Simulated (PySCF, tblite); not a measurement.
# C5H14O2P+, an ion with solvent molecules: infrared bands, interaction energy and NMR shifts

What infrared bands, interaction energy and NMR shifts should one expect for `C[P+](C)(C)C` with `O=CO`?

Programs: tblite 0.8.0 and PySCF 2.14.0. All values are calculated, for the isolated system unless a continuum is named. Atoms count from 0, parts from 1.

## 1. The system as given

22 atoms, charge 1, multiplicity 1; geometry: rigid parts in contact. Parts: 1 = atoms 0–16, `C[P+](C)(C)C`, charge 1; 2 = atoms 17–21, `O=CO`, charge 0.

## 2. Bringing the parts together with GFN2-xTB

What the job is given:

```
{"job": {"kind": "dock", "xc": "GFN2-xTB", "basis": "xTB"}, "charge": 1, "multiplicity": 1, "parts": [{"atoms": "0-16", "charge": 1, "multiplicity": 1}, {"atoms": "17-21", "charge": 0, "multiplicity": 1}]}
C     -1.111280    -0.072367     1.424738
P      0.000541    -0.000485     0.001026
C      1.425132    -1.075527     0.288630
C     -0.881479    -0.551483    -1.477388
C      0.568224     1.699168    -0.235546
H     -0.590292     0.271083     2.317443
H     -1.448619    -1.096422     1.579918
H     -1.976879     0.565323     1.249517
H      1.092197    -2.105483     0.410916
H      2.105783    -1.018964    -0.560134
H      1.950764    -0.760802     1.189396
H     -1.739813     0.095035    -1.656456
H     -1.228213    -1.574895    -1.339713
H     -0.218144    -0.512487    -2.340590
H      1.263792     1.742422    -1.072806
H     -0.282719     2.346410    -0.443941
H      1.071005     2.049475     0.664989
O      1.691304     2.166389    -4.123926
C      1.620823     0.924044    -3.676961
O      2.214124     0.489708    -2.737858
H      2.300058     2.696068    -3.580804
H      0.927327     0.345232    -4.305686
```

Level: GFN2-xTB search for minima from random contacts, gas phase.

On the command line:

```sh
OMP_NUM_THREADS=1 python cluster_run.py task.json out
```

The driver reads the jobs from task.json and runs them one after another.

Standard output:

```text
step      E/eV     max force
  0    -764.49111    1.111
  1    -764.49637    1.067
  2    -764.50549    0.262
  3    -764.50879    0.258
  4    -764.51434    0.302
  5    -764.51803    0.301
  6    -764.52292    0.309
  7    -764.52928    0.312
  8    -764.53588    0.355
  9    -764.54118    0.274
 10    -764.54608    0.303
 11    -764.55405    0.426
 12    -764.56640    0.361
 13    -764.57831    0.360
 14    -764.58986    0.271
 15    -764.59778    0.798
 16    -764.60188    0.540
 17    -764.60880    0.229
 18    -764.61350    0.361
 19    -764.61650    0.319
 20    -764.61892    0.236
 21    -764.62177    0.223
 22    -764.62563    0.247
 23    -764.63001    0.233
 24    -764.62997    0.656
 25    -764.63519    0.142
 26    -764.63776    0.172
 27    -764.64204    0.264
 28    -764.64363    0.203
 29    -764.64632    0.133
 30    -764.64716    0.081
 31    -764.64814    0.105
 32    -764.64936    0.122
 33    -764.65142    0.151
 34    -764.65373    0.109
 35    -764.65556    0.088
 36    -764.65656    0.087
 37    -764.65741    0.079
 38    -764.65863    0.083
 39    -764.66021    0.105
 40    -764.66192    0.107
 41    -764.66336    0.089
 42    -764.66453    0.069
 43    -764.66552    0.062
 44    -764.66650    0.076
 45    -764.66760    0.112
 46    -764.66893    0.152
 47    -764.67070    0.183
 48    -764.67311    0.195
 49    -764.67594    0.190
 50    -764.67859    0.176
 51    -764.68104    0.149
 52    -764.68325    0.099
 53    -764.68478    0.046
 54    -764.68556    0.048
 55    -764.68603    0.050
 56    -764.68640    0.135
 57    -764.68687    0.123
 58    -764.68752    0.046
 59    -764.68827    0.032
 60    -764.68855    0.043
 61    -764.68909    0.060
 62    -764.68964    0.070
 63    -764.69038    0.074
 64    -764.69133    0.074
 65    -764.69262    0.079
 66    -764.69469    0.109
 67    -764.69723    0.107
 68    -764.69844    0.491
 69    -764.70112    0.074
 70    -764.70212    0.052
 71    -764.70264    0.053
 72    -764.70308    0.043
 73    -764.70342    0.052
 74    -764.70367    0.119
 75    -764.70383    0.031
 76    -764.70393    0.025
 77    -764.70408    0.031
 78    -764.70416    0.034
 79    -764.70436    0.035
 80    -764.70453    0.028
 81    -764.70467    0.026
 82    -764.70478    0.034
 83    -764.70494    0.038
 84    -764.70522    0.054
 85    -764.70564    0.081
 86    -764.70619    0.096
 87    -764.70681    0.089
 88    -764.70750    0.061
 89    -764.70823    0.048
 90    -764.70887    0.041
 91    -764.70929    0.032
 92    -764.70952    0.027
 93    -764.70970    0.028
 94    -764.70990    0.031
 95    -764.71014    0.037
 96    -764.71042    0.042
 97    -764.71078    0.039
 98    -764.71118    0.056
 99    -764.71161    0.042
100    -764.71210    0.047
101    -764.71277    0.048
102    -764.71335    0.054
103    -764.71431    0.063
104    -764.71548    0.070
105    -764.71684    0.113
106    -764.71806    0.108
107    -764.71912    0.117
108    -764.71989    0.091
109    -764.72039    0.032
110    -764.72066    0.030
111    -764.72080    0.031
112    -764.72094    0.033
113    -764.72107    0.035
114    -764.72120    0.033
115    -764.72136    0.034
116    -764.72149    0.038
117    -764.72163    0.032
118    -764.72177    0.025
119    -764.72192    0.024
120    -764.72205    0.022
121    -764.72218    0.023
122    -764.72231    0.028
123    -764.72244    0.028
124    -764.72259    0.022
125    -764.72271    0.024
126    -764.72279    0.015
127    -764.72283    0.012

distinct minima (kcal/mol above the lowest): 0.00
binding energy -11.149 kcal/mol
```

Relaxation path:

```csv
step,energy from step 0 (eV),largest force (eV/Å)
0,0.0000,1.1112
5,-0.0269,0.3013
10,-0.0550,0.3030
15,-0.1067,0.7977
20,-0.1278,0.2362
25,-0.1441,0.1423
30,-0.1560,0.0815
35,-0.1644,0.0878
40,-0.1708,0.1070
45,-0.1765,0.1123
50,-0.1875,0.1757
55,-0.1949,0.0491
60,-0.1974,0.0432
65,-0.2015,0.0792
70,-0.2110,0.0520
75,-0.2127,0.0311
80,-0.2134,0.0272
85,-0.2145,0.0802
90,-0.2178,0.0411
95,-0.2190,0.0368
100,-0.2210,0.0470
105,-0.2257,0.1125
110,-0.2295,0.0301
115,-0.2302,0.0345
120,-0.2309,0.0217
125,-0.2316,0.0234
127,-0.2317,0.0117
```

Close pairs (by a distance rule), those that changed most:

| bond | before (Å) | after (Å) | change (Å) |
| --- | --- | --- | --- |
| O17–C18 | 1.322 | 1.301 | -0.021 |
| C18–O19 | 1.193 | 1.205 | +0.013 |
| C0–P1 | 1.808 | 1.811 | +0.003 |
| P1–C4 | 1.807 | 1.805 | -0.003 |
| P1–C2 | 1.808 | 1.805 | -0.003 |
| P1–C3 | 1.808 | 1.805 | -0.002 |
| C2–H9 | 1.089 | 1.088 | -0.001 |
| C3–H13 | 1.089 | 1.088 | -0.001 |

Contacts between the parts in the structure taken on (a selection, picked against the atoms' radii; other short pairs can be missing):

```
    atoms  distance (Å)  kind (by distance and angle)  angle (°)
H14···O19          2.34            weak hydrogen bond        136
 H9···O19          2.37            weak hydrogen bond        135
H13···O19          2.39            weak hydrogen bond        134
```

## 3. Harmonic vibrations: GFN2-xTB

What the job is given:

```
{"job": {"kind": "ir", "xc": "GFN2-xTB", "basis": "xTB"}, "charge": 1, "multiplicity": 1, "parts": [{"atoms": "0-16", "charge": 1, "multiplicity": 1}, {"atoms": "17-21", "charge": 0, "multiplicity": 1}]}
C     -0.980584    -0.342077     1.591552
P     -0.109404     0.073753     0.059091
C      1.444809    -0.843031     0.007247
C     -1.149776    -0.383298    -1.343640
C      0.225287     1.846990     0.022762
H     -0.372676    -0.066363     2.451630
H     -1.176833    -1.412584     1.623150
H     -1.926393     0.195081     1.636161
H      1.243475    -1.912861     0.011290
H      1.974783    -0.572883    -0.903674
H      2.052567    -0.588294     0.873988
H     -2.103368     0.138173    -1.279684
H     -1.323030    -1.457921    -1.339851
H     -0.637357    -0.098701    -2.260078
H      0.748591     2.071959    -0.904515
H     -0.709734     2.403654     0.061276
H      0.848057     2.124547     0.871720
O      2.704775     1.579174    -4.485344
C      1.895068     0.757335    -3.883352
O      1.505065     0.844879    -2.746265
H      2.998388     2.319699    -3.925244
H      1.601928    -0.055789    -4.563452
```

With the program's defaults for keys left out, this is: GFN2-xTB harmonic vibrations, gas phase.

Standard output:

```text
mode    cm-1     km/mol
  1      -5.8      3.04
  2      45.0      1.10
  3      51.2      0.19
  4      67.4      6.79
  5      88.4      3.38
  6      95.7      3.13
  7     134.1      0.00
  8     172.0      0.00
  9     179.9      0.08
 10     187.5      0.02
 11     210.8      0.06
 12     212.1      0.07
 13     248.8      0.61
 14     250.4      0.71
 15     250.7      0.64
 16     601.4     73.41
 17     654.6      0.21
 18     715.8    220.66
 19     780.3      0.01
 20     782.2      0.07
 21     783.4      0.00
 22     789.4      4.57
 23     795.1      3.63
 24     795.6      4.04
 25     893.5      0.16
 26     894.3      0.06
 27     945.2    173.28
 28     945.6    181.14
 29     946.2    281.75
 30     976.0      1.33
 31    1132.3    143.98
 32    1246.9     92.74
 33    1311.4     31.59
 34    1312.3     36.29
 35    1313.0     20.74
 36    1323.7     30.63
 37    1353.6     38.06
 38    1389.1      0.78
 39    1390.2      0.48
 40    1390.4      0.11
 41    1402.0      1.79
 42    1402.2      0.87
 43    1405.9     11.44
 44    1411.4     23.09
 45    1411.8     22.67
 46    1765.8    758.35
 47    2883.8     49.22
 48    3005.0      4.56
 49    3007.1      3.19
 50    3007.9      2.29
 51    3009.7      0.60
 52    3010.3      1.81
 53    3012.5      0.32
 54    3013.4      0.37
 55    3017.6      0.04
 56    3018.5      0.06
 57    3022.4      2.40
 58    3025.0      0.74
 59    3030.4     20.64
 60    3388.9     37.74
```

The strongest bands and the atoms that carry them:

```csv
cm⁻¹,km/mol,atoms
716,220.7,"H20 68 %, C18 15 %, O17 13 %"
945,173.3,"P1 24 %, H8 11 %"
946,181.1,"P1 24 %, H15 10 %, H7 10 %"
946,281.8,"P1 22 %, H14 13 %, H9 11 %, H13 11 %"
1132,144.0,"H20 54 %, O17 30 %"
1766,758.4,"C18 61 %, O19 35 %"
```

Strongest bands of the parts alone (cm⁻¹, km/mol): part 1: 941 (174), 941 (174), 941 (175); part 2: 700 (239), 1124 (209), 1810 (511).

On forming the cluster at 298.15 K and 1 atm (harmonic, kcal/mol): zero-point energy +0.79, all enthalpy terms beyond the electronic energy +0.84, −TΔS +9.65. 1 imaginary mode is left out of these sums, so they are rough.

## 4. Counterpoise and decomposition: PBE0-D3(BJ)/def2-SVP

Settings changed since step 3:

```diff
@@ -1,2 +1,2 @@
-{"job": {"kind": "ir", "xc": "GFN2-xTB", "basis": "xTB"}, "charge": 1, "multiplicity": 1, "parts": [{"atoms": "0-16", "charge": 1, "multiplicity": 1}, {"atoms": "17-21", "charge": 0, "multiplicity": 1}]}
+{"job": {"kind": "inter", "xc": "PBE0", "basis": "def2-SVP", "disp": "d3bj", "pairs": false}, "charge": 1, "multiplicity": 1, "parts": [{"atoms": "0-16", "charge": 1, "multiplicity": 1}, {"atoms": "17-21", "charge": 0, "multiplicity": 1}]}
 C     -0.980584    -0.342077     1.591552
```

Level: PBE0-D3(BJ)/def2-SVP interaction energy, counterpoise and uncorrected, gas phase.

Standard output:

```text
part 1, own basis, geometry of the cluster
coarse grid: 13408 points
cycle   1  E = -500.1510329544  dE =  4.975e-01  |g| = 4.088e-01  |ddm| = 3.746e+00
cycle   2  E = -500.1509771017  dE =  5.585e-05  |g| = 4.038e-01  |ddm| = 8.507e-01
cycle   3  E = -500.1931892259  dE = -4.221e-02  |g| = 1.412e-02  |ddm| = 4.320e-01
cycle   4  E = -500.1932324756  dE = -4.325e-05  |g| = 6.375e-03  |ddm| = 2.222e-02
cycle   5  E = -500.1932438493  dE = -1.137e-05  |g| = 7.432e-04  |ddm| = 8.088e-03
cycle   6  E = -500.1932439886  dE = -1.393e-07  |g| = 2.324e-04  |ddm| = 8.290e-04
final grid: 121224 points
cycle   7  E = -500.2530641058  dE = -3.386e-05  |g| = 8.669e-03  |ddm| = 3.084e-02
cycle   8  E = -500.2530633730  dE =  7.328e-07  |g| = 8.883e-03  |ddm| = 1.518e-02
cycle   9  E = -500.2530833255  dE = -1.995e-05  |g| = 9.447e-05  |ddm| = 7.825e-03
cycle  10  E = -500.2530833266  dE = -1.046e-09  |g| = 7.281e-05  |ddm| = 2.050e-04
cycle  11  E = -500.2530833280  dE = -1.452e-09  |g| = 1.032e-05  |ddm| = 9.442e-05
cycle  12  E = -500.2530833281  dE = -2.603e-11  |g| = 2.623e-06  |ddm| = 1.402e-05
converged SCF energy = -500.2530833281

part 2, own basis, geometry of the cluster
coarse grid: 4504 points
cycle   1  E = -189.2338738623  dE =  5.419e-01  |g| = 8.607e-01  |ddm| = 2.302e+00
cycle   2  E = -188.8996913330  dE =  3.342e-01  |g| = 1.566e+00  |ddm| = 1.792e+00
cycle   3  E = -189.3626403007  dE = -4.629e-01  |g| = 2.777e-01  |ddm| = 1.319e+00
cycle   4  E = -189.3766842095  dE = -1.404e-02  |g| = 6.689e-02  |ddm| = 2.220e-01
cycle   5  E = -189.3774818806  dE = -7.977e-04  |g| = 1.189e-02  |ddm| = 4.702e-02
cycle   6  E = -189.3775125167  dE = -3.064e-05  |g| = 2.977e-03  |ddm| = 1.145e-02
cycle   7  E = -189.3775143004  dE = -1.784e-06  |g| = 5.998e-04  |ddm| = 2.728e-03
final grid: 44368 points
cycle   8  E = -189.4139700813  dE = -2.673e-06  |g| = 8.782e-03  |ddm| = 1.377e-02
cycle   9  E = -189.4139397314  dE =  3.035e-05  |g| = 1.542e-02  |ddm| = 1.554e-02
cycle  10  E = -189.4139835529  dE = -4.382e-05  |g| = 1.889e-03  |ddm| = 1.076e-02
cycle  11  E = -189.4139842296  dE = -6.767e-07  |g| = 7.399e-05  |ddm| = 1.248e-03
cycle  12  E = -189.4139842307  dE = -1.105e-09  |g| = 1.954e-05  |ddm| = 8.094e-05
cycle  13  E = -189.4139842308  dE = -8.185e-11  |g| = 6.389e-06  |ddm| = 2.441e-05
converged SCF energy = -189.4139842308

part 1, own basis, relaxed alone
coarse grid: 13408 points
cycle   1  E = -500.1512419182  dE =  4.863e-01  |g| = 4.084e-01  |ddm| = 3.744e+00
cycle   2  E = -500.1512447450  dE = -2.827e-06  |g| = 4.030e-01  |ddm| = 8.495e-01
cycle   3  E = -500.1933388108  dE = -4.209e-02  |g| = 1.387e-02  |ddm| = 4.314e-01
cycle   4  E = -500.1933818152  dE = -4.300e-05  |g| = 5.890e-03  |ddm| = 2.163e-02
cycle   5  E = -500.1933915857  dE = -9.770e-06  |g| = 6.956e-04  |ddm| = 7.688e-03
final grid: 121224 points
cycle   6  E = -500.2534172648  dE = -2.824e-05  |g| = 8.322e-03  |ddm| = 2.722e-02
cycle   7  E = -500.2534164619  dE =  8.029e-07  |g| = 8.555e-03  |ddm| = 1.492e-02
cycle   8  E = -500.2534349864  dE = -1.852e-05  |g| = 7.627e-05  |ddm| = 7.632e-03
cycle   9  E = -500.2534349870  dE = -5.566e-10  |g| = 6.120e-05  |ddm| = 1.594e-04
cycle  10  E = -500.2534349880  dE = -1.041e-09  |g| = 7.316e-06  |ddm| = 7.821e-05
cycle  11  E = -500.2534349880  dE = -1.535e-11  |g| = 2.071e-06  |ddm| = 1.001e-05
converged SCF energy = -500.2534349880

part 2, own basis, relaxed alone
coarse grid: 4504 points
cycle   1  E = -189.2371690444  dE =  5.318e-01  |g| = 8.573e-01  |ddm| = 2.303e+00
cycle   2  E = -188.9320571656  dE =  3.051e-01  |g| = 1.523e+00  |ddm| = 1.711e+00
cycle   3  E = -189.3652330823  dE = -4.332e-01  |g| = 2.632e-01  |ddm| = 1.240e+00
cycle   4  E = -189.3778155449  dE = -1.258e-02  |g| = 6.559e-02  |ddm| = 2.121e-01
cycle   5  E = -189.3785875777  dE = -7.720e-04  |g| = 1.145e-02  |ddm| = 4.633e-02
cycle   6  E = -189.3786162156  dE = -2.864e-05  |g| = 2.829e-03  |ddm| = 1.113e-02
cycle   7  E = -189.3786178242  dE = -1.609e-06  |g| = 5.550e-04  |ddm| = 2.568e-03
final grid: 44368 points
cycle   8  E = -189.4153298297  dE = -2.992e-06  |g| = 8.978e-03  |ddm| = 1.396e-02
cycle   9  E = -189.4153002039  dE =  2.963e-05  |g| = 1.545e-02  |ddm| = 1.553e-02
cycle  10  E = -189.4153439585  dE = -4.375e-05  |g| = 1.856e-03  |ddm| = 1.059e-02
cycle  11  E = -189.4153446131  dE = -6.546e-07  |g| = 8.071e-05  |ddm| = 1.240e-03
cycle  12  E = -189.4153446143  dE = -1.269e-09  |g| = 1.893e-05  |ddm| = 8.097e-05
cycle  13  E = -189.4153446144  dE = -7.526e-11  |g| = 6.284e-06  |ddm| = 2.379e-05
converged SCF energy = -189.4153446144

cluster
final grid: 165592 points
cycle   1  E = -689.6874014494  dE = -9.905e-03  |g| = 8.355e-02  |ddm| = 6.872e-01
cycle   2  E = -689.6834205255  dE =  3.981e-03  |g| = 1.690e-01  |ddm| = 2.041e-01
cycle   3  E = -689.6888771996  dE = -5.457e-03  |g| = 8.951e-03  |ddm| = 1.209e-01
cycle   4  E = -689.6888942745  dE = -1.707e-05  |g| = 3.109e-03  |ddm| = 1.263e-02
cycle   5  E = -689.6888963433  dE = -2.069e-06  |g| = 9.803e-04  |ddm| = 3.392e-03
cycle   6  E = -689.6888965284  dE = -1.851e-07  |g| = 3.081e-04  |ddm| = 9.693e-04
cycle   7  E = -689.6888965476  dE = -1.919e-08  |g| = 7.865e-05  |ddm| = 2.946e-04
cycle   8  E = -689.6888965489  dE = -1.300e-09  |g| = 2.008e-05  |ddm| = 7.982e-05
cycle   9  E = -689.6888965490  dE = -8.163e-11  |g| = 4.597e-06  |ddm| = 2.049e-05
converged SCF energy = -689.6888965490

part 1 in the basis of the cluster
final grid: 165592 points
cycle   1  E = -500.2534013244  dE = -3.164e-04  |g| = 1.125e-03  |ddm| = 1.078e-01
cycle   2  E = -500.2534018498  dE = -5.254e-07  |g| = 4.156e-04  |ddm| = 3.223e-03
cycle   3  E = -500.2534018766  dE = -2.681e-08  |g| = 2.931e-04  |ddm| = 8.851e-04
cycle   4  E = -500.2534019008  dE = -2.424e-08  |g| = 1.963e-05  |ddm| = 3.618e-04
cycle   5  E = -500.2534019009  dE = -7.833e-11  |g| = 8.158e-06  |ddm| = 2.464e-05
converged SCF energy = -500.2534019009

part 2 in the basis of the cluster
final grid: 165592 points
cycle   1  E = -189.4181568488  dE = -4.175e-03  |g| = 1.896e-02  |ddm| = 4.020e-01
cycle   2  E = -189.4180996861  dE =  5.716e-05  |g| = 2.873e-02  |ddm| = 4.338e-02
cycle   3  E = -189.4182514372  dE = -1.518e-04  |g| = 6.112e-03  |ddm| = 2.473e-02
cycle   4  E = -189.4182584278  dE = -6.991e-06  |g| = 1.637e-03  |ddm| = 5.232e-03
cycle   5  E = -189.4182589289  dE = -5.011e-07  |g| = 4.860e-04  |ddm| = 1.533e-03
cycle   6  E = -189.4182589740  dE = -4.512e-08  |g| = 3.355e-05  |ddm| = 3.334e-04
cycle   7  E = -189.4182589743  dE = -2.303e-10  |g| = 8.205e-06  |ddm| = 3.325e-05
converged SCF energy = -189.4182589743

Interaction energy (kcal/mol)
  counterpoise      -12.537
  uncorrected       -15.420
  dispersion part    -1.722
  deformation         1.057
  binding           -11.480

Decomposition of the uncorrected value (kcal/mol)
  electrostatic     -11.569
  Pauli               5.024
  orbital            -7.153
  dispersion         -1.722

Charge of each part in the cluster: 0.975 0.025
```

Wall time 53 s (1 thread of Arm Neoverse V1, shared host); peak memory 0.63 GiB.

Contacts at this geometry (a selection, picked against the atoms' radii; other short pairs can be missing):

| atoms | distance (Å) | kind (by distance and angle) | angle (°) |
| --- | --- | --- | --- |
| H14···O19 | 2.34 | weak hydrogen bond | 136 |
| H9···O19 | 2.37 | weak hydrogen bond | 135 |
| H13···O19 | 2.39 | weak hydrogen bond | 134 |

The decomposition goes in steps from the parts' own densities: electrostatics between them unchanged, then the rise on making their orbitals orthogonal (called Pauli here; it holds the exchange-correlation between the parts too, so it can be small or negative at long range), then orbital relaxation, then the dispersion term. Charges of the parts share the cluster's density out in proportion to the parts' own densities.

The SCF energies in the log hold no dispersion term; the tabulated energies do.

The parts:

```
part        SMILES  deformation (kcal/mol)  HOMO alone (eV)  charge in the cluster (e)
   1  C[P+](C)(C)C                    0.20           -15.04                      0.975
   2          O=CO                    0.85            -8.27                      0.025
```

(Continued in part 2 of 3.)
